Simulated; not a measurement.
# C2H7ClO2Si: molecular dynamics

Aim: follow the molecule's vibrations and see whether its bonds hold. The start is relaxed first. Runs: 150 steps of 0.5 fs at constant energy (fourth-order Milne integrator), with velocities drawn for 500 K; 150 steps of 0.5 fs at constant energy, with velocities drawn for 1000 K. SMILES of the start: CO[SiH](Cl)OC.

Method: RKS B3LYP-D4/STO-3G.

## (1) The starting structure

Bond lengths: Si1–Cl2 2.130 Å, Si1–O3 1.680 Å, O3–C4 1.420 Å, C4–H5 1.110 Å, C4–H6 1.110 Å, C4–H7 1.110 Å, Si1–O8 1.679 Å, O8–C9 1.420 Å, C9–H10 1.110 Å, C9–H11 1.110 Å, C9–H12 1.110 Å, Si1–H13 1.459 Å. Angles (14 of 20 angles, heavy atoms first): Cl2–Si1–O3 109.4°, Cl2–Si1–O8 109.5°, O3–Si1–O8 109.5°, Si1–O3–C4 125.0°, Si1–O8–C9 125.0°, Cl2–Si1–H13 109.5°, O3–Si1–H13 109.5°, O8–Si1–H13 109.5°, O3–C4–H5 109.5°, O3–C4–H6 109.5°, O3–C4–H7 109.5°, O8–C9–H10 109.5°, O8–C9–H11 109.5°, O8–C9–H12 109.5°.

Coordinates:

```xyz
13

Si    0.0000    0.0000    0.0000
Cl    0.0000    0.0000    2.1300
O     1.5842    0.0000   -0.5594
C     2.3503   -1.1632   -0.8360
H     1.7187   -1.9052   -1.3675
H     3.2179   -0.8926   -1.4733
H     2.7141   -1.6023    0.1163
O    -0.7913    1.3709   -0.5594
C    -2.1512    1.4177   -0.9653
H    -2.7687    0.8215   -0.2614
H    -2.5023    2.4707   -0.9639
H    -2.2473    0.9975   -1.9882
H    -0.6877   -1.1914   -0.4862
```

## (2) Relaxing the start

input.yaml

```yaml
crystal:
  periodic: [false, false, false]
  atoms:
    - { symbol: Si, position_ang: [0.0, 0.0, 0.0] }
    - { symbol: Cl, position_ang: [0.0, 0.0, 2.13] }
    - { symbol: O, position_ang: [1.5842, 0.0, -0.5594] }
    - { symbol: C, position_ang: [2.3503, -1.1632, -0.836] }
    - { symbol: H, position_ang: [1.7187, -1.9052, -1.3675] }
    - { symbol: H, position_ang: [3.2179, -0.8926, -1.4733] }
    - { symbol: H, position_ang: [2.7141, -1.6023, 0.1163] }
    - { symbol: O, position_ang: [-0.7913, 1.3709, -0.5594] }
    - { symbol: C, position_ang: [-2.1512, 1.4177, -0.9653] }
    - { symbol: H, position_ang: [-2.7687, 0.8215, -0.2614] }
    - { symbol: H, position_ang: [-2.5023, 2.4707, -0.9639] }
    - { symbol: H, position_ang: [-2.2473, 0.9975, -1.9882] }
    - { symbol: H, position_ang: [-0.6877, -1.1914, -0.4862] }
basis:
  gaussian: { orbitals: STO-3G }
hamiltonian:
  xc: b3lyp
  dispersion: d4
relax:
  f_tol: 0.02
  max_steps: 40
```

Command:

```bash
> dft run input.yaml --threads 1 --pin off --max-ram 2048MiB --backend cpu --events-out ev --progress --plain --runs-dir out
```

Output, cut to the lines that bear on the results:

```text
Warning: RAYON_NUM_THREADS=1 ignored (pool sized by the plan → 1); use --threads N
[...]
Functional definition: B3LYP
[...]
636 factors; integrals over basis functions are off by at most 1.4e-5 eV
[...]
mean field -26373.88410321 eV, -969.2223639322 hartree, gradient 1.7e-5 eV, S^2 0.000000; 0 other end points of the search recorded, 0 dependent functions left out
[...]
reference -26373.88433241 eV, -969.2223723552 hartree; 33, 33 occupied and 12, 12 virtual orbitals, 636 factors
relax step   1: F+E_penalty+E_count = -26374.34487018 eV  Δ(F+E_penalty+E_count) = +0.000e0 eV  max|allowed force component| = 2.797e0 eV/Å  Δτ_max = 0.0000 Å  (22 SCF iters, accepted)
[...]
relax step   4: F+E_penalty+E_count = -26374.82577397 eV  Δ(F+E_penalty+E_count) = -3.753e-2 eV  max|allowed force component| = 6.019e-1 eV/Å  Δτ_max = 0.1778 Å  (24 SCF iters, accepted)
[...]
relax step   7: F+E_penalty+E_count = -26374.89045224 eV  Δ(F+E_penalty+E_count) = -4.747e-3 eV  max|allowed force component| = 1.995e-1 eV/Å  Δτ_max = 0.0587 Å  (24 SCF iters, accepted)
[...]
relax step  10: F+E_penalty+E_count = -26374.89801759 eV  Δ(F+E_penalty+E_count) = -6.647e-3 eV  max|allowed force component| = 7.901e-2 eV/Å  Δτ_max = 0.0987 Å  (25 SCF iters, accepted)
[...]
relax step  13: F+E_penalty+E_count = -26374.90311425 eV  Δ(F+E_penalty+E_count) = -1.690e-4 eV  max|allowed force component| = 3.470e-2 eV/Å  Δτ_max = 0.0142 Å  (25 SCF iters, accepted)
[...]
638 factors; integrals over basis functions are off by at most 2.4e-5 eV
mean field -26374.42362598 eV, -969.2421910282 hartree, gradient 1.8e-5 eV, S^2 0.000000; 1 other end points of the search recorded, 0 dependent functions left out
[...]
reference -26374.42384806 eV, -969.2421991897 hartree; 33, 33 occupied and 12, 12 virtual orbitals, 638 factors
Total energy: -26374.90340781 eV, -969.2598226853 hartree
Atom 0 at    -0.027990    -0.081681    -0.508137 Å, force    -0.000125     0.003556    -0.000608 eV/Å
Atom 1 at    -0.227603    -0.376694     1.594754 Å, force     0.000191    -0.000078     0.000362 eV/Å
Atom 2 at     1.601679     0.097935    -0.942061 Å, force    -0.001346    -0.003459     0.000438 eV/Å
Atom 3 at     2.374568    -1.119830    -0.670706 Å, force     0.004002     0.001909     0.000322 eV/Å
Atom 4 at     1.992737    -2.009447    -1.219947 Å, force    -0.000845     0.000742    -0.000340 eV/Å
Atom 5 at     3.410862    -0.927312    -1.010367 Å, force     0.000055    -0.000777     0.000763 eV/Å
Atom 6 at     2.407955    -1.372931     0.411998 Å, force    -0.000058    -0.000493    -0.000625 eV/Å
Atom 7 at    -0.690459     1.408079    -0.975261 Å, force     0.001314    -0.002050    -0.002598 eV/Å
Atom 8 at    -2.138014     1.458278    -0.739191 Å, force    -0.002203    -0.000412     0.004933 eV/Å
Atom 9 at    -2.398988     1.367199     0.338333 Å, force    -0.002314     0.000210    -0.001297 eV/Å
Atom 10 at    -2.489919     2.446024    -1.095193 Å, force     0.000810     0.002000    -0.000931 eV/Å
Atom 11 at    -2.697374     0.673354    -1.295883 Å, force     0.000949    -0.000762     0.000471 eV/Å
Atom 12 at    -0.680754    -1.239374    -1.102638 Å, force    -0.000430    -0.000386    -0.000889 eV/Å
Dipole moment:    -0.123159    -0.227804    -0.471243 e Å
```

Wall time 55 s (1 thread of Arm Neoverse V2, shared host); peak memory 0.15 GiB.

The steps of the relaxation:

```
step  energy from step 1 (eV)  largest force component (eV/Å)
   1                   0.0000                          2.7967
   2                  -0.3618                          0.8393
   3                  -0.4434                          0.4325
   4                  -0.4809                          0.6019
   5                  -0.5115                          0.3626
   6                  -0.5408                          0.2692
   7                  -0.5456                          0.1995
   8                  -0.5465                          0.1863
  9x                  -0.5462                          0.5018
  10                  -0.5531                          0.0790
  11                  -0.5565                          0.1410
  12                  -0.5581                          0.0653
  13                  -0.5582                          0.0347
  14                  -0.5583                          0.0049
```

Step 1 is the start. 1 step was tried and not accepted (9; marked x where the table lists them).

After: Bond lengths: Si1–Cl2 2.133 Å, Si1–O3 1.696 Å, O3–C4 1.468 Å, C4–H5 1.113 Å, C4–H6 1.107 Å, C4–H7 1.112 Å, Si1–O8 1.696 Å, O8–C9 1.468 Å, C9–H10 1.112 Å, C9–H11 1.107 Å, C9–H12 1.113 Å, Si1–H13 1.456 Å. Angles (14 of 20 angles, heavy atoms first): Cl2–Si1–O3 110.9°, Cl2–Si1–O8 110.9°, O3–Si1–O8 102.2°, Si1–O3–C4 111.8°, Si1–O8–C9 111.8°, Cl2–Si1–H13 104.5°, O3–Si1–H13 114.2°, O8–Si1–H13 114.3°, O3–C4–H5 113.0°, O3–C4–H6 107.0°, O3–C4–H7 112.6°, O8–C9–H10 112.6°, O8–C9–H11 107.0°, O8–C9–H12 113.0°.

## (3) Run 1

150 steps of 0.5 fs at constant energy (fourth-order milne integrator), with velocities drawn for 500 K, from the relaxed start.

input.yaml

```yaml
crystal:
  periodic: [false, false, false]
  atoms:
    - { symbol: Si, position_ang: [-0.02799, -0.081681, -0.508137] }
    - { symbol: Cl, position_ang: [-0.227603, -0.376694, 1.594754] }
    - { symbol: O, position_ang: [1.601679, 0.097935, -0.942061] }
    - { symbol: C, position_ang: [2.374568, -1.11983, -0.670706] }
    - { symbol: H, position_ang: [1.992737, -2.009447, -1.219947] }
    - { symbol: H, position_ang: [3.410862, -0.927312, -1.010367] }
    - { symbol: H, position_ang: [2.407955, -1.372931, 0.411998] }
    - { symbol: O, position_ang: [-0.690459, 1.408079, -0.975261] }
    - { symbol: C, position_ang: [-2.138014, 1.458278, -0.739191] }
    - { symbol: H, position_ang: [-2.398988, 1.367199, 0.338333] }
    - { symbol: H, position_ang: [-2.489919, 2.446024, -1.095193] }
    - { symbol: H, position_ang: [-2.697374, 0.673354, -1.295883] }
    - { symbol: H, position_ang: [-0.680754, -1.239374, -1.102638] }
basis:
  gaussian: { orbitals: STO-3G }
hamiltonian:
  xc: b3lyp
  dispersion: d4
md:
  timestep: 0.5
  n_steps: 150
  ensemble: nve_milne
  temperature: 500.0
  initial_velocities: maxwell_boltzmann
  seed: 863468
```

Command:

```bash
> dft run input.yaml --threads 1 --pin off --max-ram 2048MiB --backend cpu --events-out ev --progress --plain --runs-dir out
```

Output, cut to the lines that bear on the results:

```text
Warning: RAYON_NUM_THREADS=1 ignored (pool sized by the plan → 1); use --threads N
[...]
Functional definition: B3LYP
[...]
644 factors; integrals over basis functions are off by at most 9.8e-6 eV
[...]
mean field -26374.42363002 eV, -969.2421911768 hartree, gradient 3.0e-6 eV, S^2 0.000000; 0 other end points of the search recorded, 0 dependent functions left out
[...]
reference -26374.42385341 eV, -969.2421993861 hartree; 33, 33 occupied and 12, 12 virtual orbitals, 644 factors
md step     0: t =     0.00 fs  T =   500.0 K  F+E_penalty+E_count = -26374.90318974 eV  E_kin = 0.710930 eV  conserved = -26374.19225975 eV  (23 SCF iters)
[...]
md step    18: t =     9.00 fs  T =   244.8 K  F+E_penalty+E_count = -26374.54036881 eV  E_kin = 0.348033 eV  conserved = -26374.19233597 eV  (23 SCF iters, 3 dispersion substeps)
[...]
md step    36: t =    18.00 fs  T =   272.9 K  F+E_penalty+E_count = -26374.58031046 eV  E_kin = 0.388030 eV  conserved = -26374.19228070 eV  (23 SCF iters, 3 dispersion substeps)
[...]
md step    54: t =    27.00 fs  T =   230.0 K  F+E_penalty+E_count = -26374.51921491 eV  E_kin = 0.327016 eV  conserved = -26374.19219930 eV  (24 SCF iters, 3 dispersion substeps)
[...]
md step    72: t =    36.00 fs  T =   157.8 K  F+E_penalty+E_count = -26374.41647940 eV  E_kin = 0.224316 eV  conserved = -26374.19216298 eV  (21 SCF iters, 3 dispersion substeps)
md step    73: t =    36.50 fs  T =   173.2 K  F+E_penalty+E_count = -26374.43860508 eV  E_kin = 0.246337 eV  conserved = -26374.19226849 eV  (24 SCF iters, 3 dispersion substeps)
md step    74: t =    37.00 fs  T =   202.8 K  F+E_penalty+E_count = -26374.48056010 eV  E_kin = 0.288320 eV  conserved = -26374.19224053 eV  (28 SCF iters, 3 dispersion substeps)
```

## (4) The log goes on: dynamics from the start

Output, continued, cut to the lines that bear on the results:

```text
md step    75: t =    37.50 fs  T =   243.6 K  F+E_penalty+E_count = -26374.53868056 eV  E_kin = 0.346432 eV  conserved = -26374.19224832 eV  (27 SCF iters, 3 dispersion substeps)
[...]
md step    94: t =    47.00 fs  T =   163.1 K  F+E_penalty+E_count = -26374.42418140 eV  E_kin = 0.231958 eV  conserved = -26374.19222390 eV  (27 SCF iters, 3 dispersion substeps)
[...]
md step   113: t =    56.50 fs  T =   220.7 K  F+E_penalty+E_count = -26374.50606219 eV  E_kin = 0.313838 eV  conserved = -26374.19222461 eV  (27 SCF iters, 3 dispersion substeps)
[...]
md step   132: t =    66.00 fs  T =   219.9 K  F+E_penalty+E_count = -26374.50491113 eV  E_kin = 0.312683 eV  conserved = -26374.19222826 eV  (27 SCF iters, 3 dispersion substeps)
[...]
Atom 3 at     2.285618    -1.225941    -0.778428 Å, force     1.329958     0.361435     0.358067 eV/Å
Atom 4 at     1.974805    -1.979871    -1.565646 Å, force    -0.343017     0.230842     1.084420 eV/Å
Atom 5 at     3.378977    -1.067346    -0.975054 Å, force    -0.400816     0.073196     0.011534 eV/Å
Atom 6 at     2.243609    -1.533947     0.310632 Å, force    -0.327183    -0.743846    -1.019147 eV/Å
Atom 7 at    -0.725725     1.512793    -0.845187 Å, force    -0.368806    -1.008428    -0.177388 eV/Å
Atom 8 at    -2.203953     1.364396    -1.049329 Å, force     1.111772     3.155553     0.277029 eV/Å
Atom 9 at    -2.698395     1.210198    -0.094064 Å, force    -0.548196    -0.047774     0.934488 eV/Å
Atom 10 at    -2.495158     2.420035    -1.420260 Å, force    -0.034098    -1.843684     0.209042 eV/Å
Atom 11 at    -2.555247     0.568544    -1.700162 Å, force     0.079528    -0.514196    -1.010973 eV/Å
Atom 12 at    -0.928751    -1.043791    -0.939786 Å, force     0.144331    -0.504980    -0.396155 eV/Å
Dipole moment:    -0.182337    -0.242253    -0.504335 e Å
```

Run time: 8.2 min. Hardware: 1 thread of Arm Neoverse V2, shared host; peak memory 0.12 GiB.

## (5) The trajectory

One step in 8; energies are changes from step 0:

```
time (fs)  T (K)  potential energy change (meV/atom)  total energy change (meV/atom)
      0.0    500                                 0.0                            0.00
      4.0    288                                23.2                            0.00
      8.0    177                                35.4                            0.01
     12.0    249                                27.4                           -0.01
     16.0    259                                26.3                            0.00
     20.0    338                                17.7                            0.01
     24.0    272                                25.0                            0.01
     28.0    263                                25.9                            0.00
     32.0    159                                37.3                            0.00
     36.0    158                                37.4                            0.01
     40.0    394                                11.5                            0.00
     44.0    302                                21.7                           -0.01
     48.0    192                                33.7                            0.00
     52.0    181                                34.9                            0.00
     56.0    207                                32.1                            0.00
     60.0    314                                20.4                            0.00
     64.0    271                                25.0                            0.01
     68.0    311                                20.7                            0.01
     72.0    212                                31.4                            0.00
     75.0     98                                43.9                            0.00
```

time (fs), T (K) and a bar:
```
      0.0        500 ##############################
      3.5        297 ###############
      6.5        158 ####
     10.0        293 ###############
     13.0        267 #############
     16.5        246 ###########
     19.5        339 ##################
     23.0        250 ###########
     26.0        231 ##########
     29.5        300 ###############
     32.5        155 ####
     36.0        158 ####
     39.0        372 ####################
     42.5        327 #################
     45.5        201 ########
     49.0        221 #########
     52.0        181 ######
     55.5        205 ########
     58.5        326 #################
     62.0        273 #############
     65.0        230 ##########
     68.5        325 #################
     71.5        217 #########
     75.0         98
```

## (6) Snapshots as a file

Extended XYZ, with forces in eV/Å:

```xyz
13
time_fs=9.5 T=276 dE=0.3190
Si    0.003   -0.057   -0.489   -3.023   -0.293    0.321
Cl   -0.199   -0.383    1.580   -0.216   -0.097    0.550
O     1.535    0.099   -0.891    3.932    0.489   -0.436
C     2.313   -1.123   -0.669   -0.343    0.032   -0.807
H     1.853   -1.955   -1.242    0.135   -0.280   -0.056
H     3.329   -0.960   -1.066    0.166    0.090    0.012
H     2.389   -1.460    0.379   -0.054    0.244    0.400
O    -0.698    1.394   -0.978    0.698    0.715    0.200
C    -2.127    1.449   -0.774   -0.893    0.016   -0.536
H    -2.474    1.297    0.275    0.205    0.090   -0.005
H    -2.528    2.436   -1.139    0.486   -0.466    0.307
H    -2.598    0.666   -1.402   -0.526   -0.118    0.025
H    -0.513   -1.215   -1.165   -0.567   -0.420    0.025
13
time_fs=19.0 T=324 dE=0.2503
Si   -0.038   -0.049   -0.471    1.019   -0.567   -1.014
Cl   -0.175   -0.391    1.579   -0.258   -0.052    1.007
O     1.621    0.129   -0.861   -1.725    1.036   -0.502
C     2.252   -1.143   -0.697    1.456   -0.181    0.006
H     1.824   -1.999   -1.254   -0.301   -0.108    0.041
H     3.277   -0.989   -1.067    0.418   -0.294   -0.112
H     2.331   -1.363    0.374    0.036   -0.776    0.565
O    -0.681    1.411   -0.973   -0.887    0.016   -0.293
C    -2.156    1.408   -0.832    0.296    2.049    0.577
H    -2.436    1.278    0.241   -0.155   -0.039   -0.194
H    -2.430    2.472   -1.120   -0.210   -1.123    0.150
H    -2.747    0.689   -1.435    0.351   -0.156   -0.275
H    -0.629   -1.238   -1.082   -0.038    0.196    0.043
13
time_fs=28.0 T=263 dE=0.3372
Si   -0.060   -0.053   -0.477    1.417    0.264   -0.634
Cl   -0.158   -0.399    1.598   -0.164    0.068    0.542
O     1.656    0.189   -0.853   -1.058   -1.862    0.214
C     2.274   -1.188   -0.703   -0.842    0.442   -0.172
H     1.702   -1.984   -1.218    0.095    0.107   -0.611
H     3.307   -1.183   -1.074    0.189    0.262   -0.234
H     2.290   -1.551    0.330    0.192    0.303    0.860
O    -0.699    1.433   -0.979   -0.311    0.141    0.151
C    -2.163    1.413   -0.860   -0.836    2.096   -0.352
H    -2.508    1.225    0.183   -0.019   -0.047   -0.134
H    -2.593    2.452   -1.176    1.020   -1.662    0.579
H    -2.631    0.682   -1.541   -0.153   -0.406   -0.082
H    -0.817   -1.202   -1.004    0.471    0.293   -0.126
13
time_fs=37.5 T=244 dE=0.3645
Si   -0.042   -0.042   -0.497    0.345    1.157    0.473
Cl   -0.144   -0.407    1.630   -0.195    0.113   -0.448
O     1.638    0.171   -0.837    0.149   -1.391    0.078
C     2.270   -1.217   -0.703   -0.703    1.897   -1.116
H     1.698   -1.878   -1.372   -0.078   -0.869    0.390
H     3.289   -1.196   -1.121    0.256    0.411    0.141
H     2.312   -1.529    0.349   -0.173   -0.466    0.277
O    -0.727    1.462   -0.976    0.726   -0.242    0.699
C    -2.184    1.417   -0.895   -0.636    1.636   -0.652
H    -2.608    1.162    0.099    0.172    0.296    0.252
H    -2.591    2.466   -1.230    0.718   -2.033    0.634
H    -2.541    0.638   -1.579   -0.697   -0.197   -0.582
H    -0.779   -1.135   -1.091    0.115   -0.312   -0.146
13
time_fs=47.0 T=163 dE=0.4790
Si   -0.016   -0.007   -0.507   -0.806   -0.209    1.100
Cl   -0.135   -0.411    1.653   -0.248    0.200   -1.029
O     1.616    0.089   -0.820   -0.558    1.760   -0.736
C     2.233   -1.179   -0.744    1.500   -1.638    1.127
H     1.809   -2.054   -1.279   -0.258    0.440   -0.937
H     3.275   -0.986   -1.051    0.221   -0.558   -0.228
H     2.263   -1.582    0.292    0.218    0.315    0.407
O    -0.728    1.479   -0.944   -0.442   -0.528   -0.218
C    -2.214    1.386   -0.950    0.273    3.848    0.080
H    -2.589    1.248    0.077   -0.321   -0.355    0.224
H    -2.567    2.463   -1.271    0.654   -2.030    0.616
H    -2.711    0.712   -1.648    0.139   -1.011   -0.487
H    -0.566   -1.143   -1.209   -0.371   -0.233    0.081
13
time_fs=56.0 T=207 dE=0.4168
Si   -0.016    0.016   -0.490   -1.248   -1.769    0.820
Cl   -0.132   -0.411    1.652   -0.241    0.227   -0.740
O     1.588    0.075   -0.836    1.737    1.023   -0.549
C     2.269   -1.215   -0.740    0.281    0.482   -0.358
H     1.835   -1.926   -1.495   -0.033   -0.332    0.952
H     3.324   -1.069   -1.071   -0.181    0.212    0.199
H     2.302   -1.551    0.334   -0.280   -0.531   -0.718
O    -0.742    1.475   -0.918   -0.132    0.446   -0.051
C    -2.218    1.401   -0.980    0.547    2.357   -0.187
H    -2.666    1.180   -0.006   -0.265    0.142    0.768
H    -2.580    2.463   -1.331    0.558   -2.204    0.533
H    -2.559    0.612   -1.643   -0.426   -0.467   -1.028
H    -0.549   -1.173   -1.182   -0.317    0.414    0.358
13
time_fs=65.5 T=219 dE=0.3998
Si   -0.046    0.003   -0.446    0.218   -0.309   -0.300
Cl   -0.134   -0.406    1.635   -0.072    0.124    0.232
O     1.627    0.110   -0.879    0.040   -1.072    0.386
C     2.314   -1.233   -0.751   -1.441   -0.545   -0.166
H     1.816   -2.007   -1.411    0.647    0.753   -0.328
H     3.385   -1.083   -1.033   -0.498   -0.118    0.109
H     2.236   -1.782    0.236    0.318    1.251   -0.021
O    -0.755    1.491   -0.891    1.097    0.225    0.474
C    -2.195    1.392   -0.995   -0.747    2.345   -1.740
H    -2.732    1.208   -0.065   -0.312   -0.250    0.856
H    -2.623    2.377   -1.454    1.028   -1.353    1.070
H    -2.459    0.650   -1.739   -0.603   -1.136   -0.477
H    -0.827   -1.102   -1.008    0.324    0.085   -0.095
13
time_fs=75.0 T=98 dE=0.5710
Si   -0.068   -0.019   -0.411    1.800    1.125   -1.640
Cl   -0.138   -0.398    1.625    0.040   -0.098    1.213
O     1.665    0.104   -0.906   -2.483   -0.185    0.156
C     2.286   -1.226   -0.778    1.330    0.361    0.358
H     1.975   -1.980   -1.566   -0.343    0.231    1.084
H     3.379   -1.067   -0.975   -0.401    0.073    0.011
H     2.244   -1.534    0.311   -0.327   -0.744   -1.019
O    -0.726    1.513   -0.845   -0.369   -1.008   -0.177
C    -2.204    1.364   -1.049    1.112    3.156    0.277
H    -2.698    1.210   -0.094   -0.548   -0.048    0.934
H    -2.495    2.420   -1.420   -0.034   -1.844    0.209
H    -2.555    0.569   -1.700    0.080   -0.514   -1.011
H    -0.929   -1.044   -0.940    0.144   -0.505   -0.396
```

Reading of run 1. The temperature starts at 500 K and averages 255 K in the second half, where it ranges from 98 to 394 K. About half is expected from a start at a minimum: kinetic energy passes into potential energy until both shares match. The total energy strays from its start by at most 0.02 meV/atom, under 0.1 % of the mean kinetic energy, which is good for a step of 0.5 fs. The bonding pattern survives the run.

(Continued in part 2 of 2.)
